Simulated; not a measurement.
This script for a single point from an input written key by key of CH6INSi, SMILES C[SiH](N)I with the program through its Python package holds a mistake.

`run_deck.py`:
```python
import logging
import sys

import dft as az
import numpy as np

logging.basicConfig(stream=sys.stdout, format="%(levelname)s %(message)s")
log = logging.getLogger("run")
log.setLevel(logging.INFO)

DECK = """
crystal:
  periodic: [false, false, false]
  atoms:
    - { symbol: C, position_ang: [-0.7356, 1.1612, 0.0402] }
    - { symbol: Si, position_ang: [-0.1002, -0.47, -0.2891] }
    - { symbol: "N", position_ang: [1.2957, -0.7443, 0.5787] }
    - { symbol: I, position_ang: [-1.6122, -2.1827, 0.3629] }
    - { symbol: H, position_ang: [-1.0317, 1.342, 1.067] }
    - { symbol: H, position_ang: [-0.0695, 2.004, -0.2486] }
    - { symbol: H, position_ang: [-1.6693, 1.3827, -0.5475] }
    - { symbol: H, position_ang: [0.3141, -0.6303, -1.7129] }
    - { symbol: H, position_ang: [1.5975, -1.7066, 0.5389] }
basis:
  gaussian: { orbitals: def2-SVP }
hamiltonian:
  xc: { name: B97 }
output:
  forces: true
"""


def main() -> None:
    session = az.Session.from_yaml(DECK)
    rep = session.plan(threads=1).execute().report

    log.info("reference energy %16.6f eV" % rep["reference_energy_ev"])
    log.info("total energy     %16.6f eV" % rep["free_energy_ev"])
    print("occupied orbitals outside the frozen core (up, down):", rep["n_occupied"], " frozen:", rep["n_frozen"], " virtual:", rep["n_virtual"])
    symbols = ["C", "Si", "N", "I", "H", "H", "H", "H", "H"]
    field = rep["mean_field"]
    print("<S^2> =", round(abs(field["state"]["spin_squared"]), 4), " all-electron relativity setting:", field["relativity"])
    print("passes:", field["passes"])
    if "symmetry" in field:
        print("occupied orbitals by irrep:", field["symmetry"]["occupied"])

    forces = np.array(rep["forces_ev_ang"])
    print("largest force", round(float(np.linalg.norm(forces, axis=1).max()), 4), "eV/A, rms", round(float(np.sqrt((forces ** 2).mean())), 4))
    charges = rep["charge_distribution"]
    print("dipole moment", round(4.803205 * float(np.linalg.norm(charges["dipole_moment_e_ang"])), 3), "D")
    print("Mulliken:", [(s, round(q, 3)) for s, q in zip(symbols, charges["mulliken_charges_e"])])


if __name__ == "__main__":
    main()
```

`python run_deck.py` gives:
```text
INFO reference energy    -18581.171923 eV
INFO total energy        -18581.171923 eV
occupied orbitals outside the frozen core (up, down): [29, 28]  frozen: 0  virtual: [68, 69]
<S^2> = 0.75  all-electron relativity setting: none
passes: {'evaluations': 65, 'products': 63}
occupied orbitals by irrep: [{'A': 29}, {'A': 28}]
largest force 3.1787 eV/A, rms 0.9404
dipole moment 0.857 D
Mulliken: [('C', -0.254), ('Si', 0.428), ('N', -0.255), ('I', -0.197), ('H', 0.069), ('H', 0.074), ('H', 0.064), ('H', -0.062), ('H', 0.133)]
```

The script ran to its end, but the result can't be trusted. Why?

The fault: an atom is missing. Mended:

```diff
--- before
+++ after
@@ -23,2 +23,3 @@
     - { symbol: H, position_ang: [1.5975, -1.7066, 0.5389] }
+    - { symbol: H, position_ang: [2.0943, -0.2073, 0.2134] }
 basis:
@@ -39,3 +40,3 @@
     print("occupied orbitals outside the frozen core (up, down):", rep["n_occupied"], " frozen:", rep["n_frozen"], " virtual:", rep["n_virtual"])
-    symbols = ["C", "Si", "N", "I", "H", "H", "H", "H", "H"]
+    symbols = ["C", "Si", "N", "I", "H", "H", "H", "H", "H", "H"]
     field = rep["mean_field"]
```

With that change:

Output of `python run_deck.py`:
```text
INFO reference energy    -18599.655216 eV
INFO total energy        -18599.655216 eV
occupied orbitals outside the frozen core (up, down): [29, 29]  frozen: 0  virtual: [73, 73]
<S^2> = 0.0  all-electron relativity setting: none
passes: {'evaluations': 15, 'products': 12}
occupied orbitals by irrep: [{'A': 29}, {'A': 29}]
largest force 3.1668 eV/A, rms 0.9179
dipole moment 2.044 D
Mulliken: [('C', -0.263), ('Si', 0.461), ('N', -0.312), ('I', -0.217), ('H', 0.067), ('H', 0.061), ('H', 0.064), ('H', -0.1), ('H', 0.119), ('H', 0.119)]
```

Caveats:
- Total energies depend on the basis set; only differences at equal settings carry meaning.
- The geometry is a force-field or estimated start, not a minimum of this method, and the basis set is short of its limit.
- def2 sets replace the cores of elements past krypton by effective core potentials.
- Hardware and time: 14 s on 1 thread of Arm Neoverse V1, with other jobs on the host, peak memory 0.31 GiB.
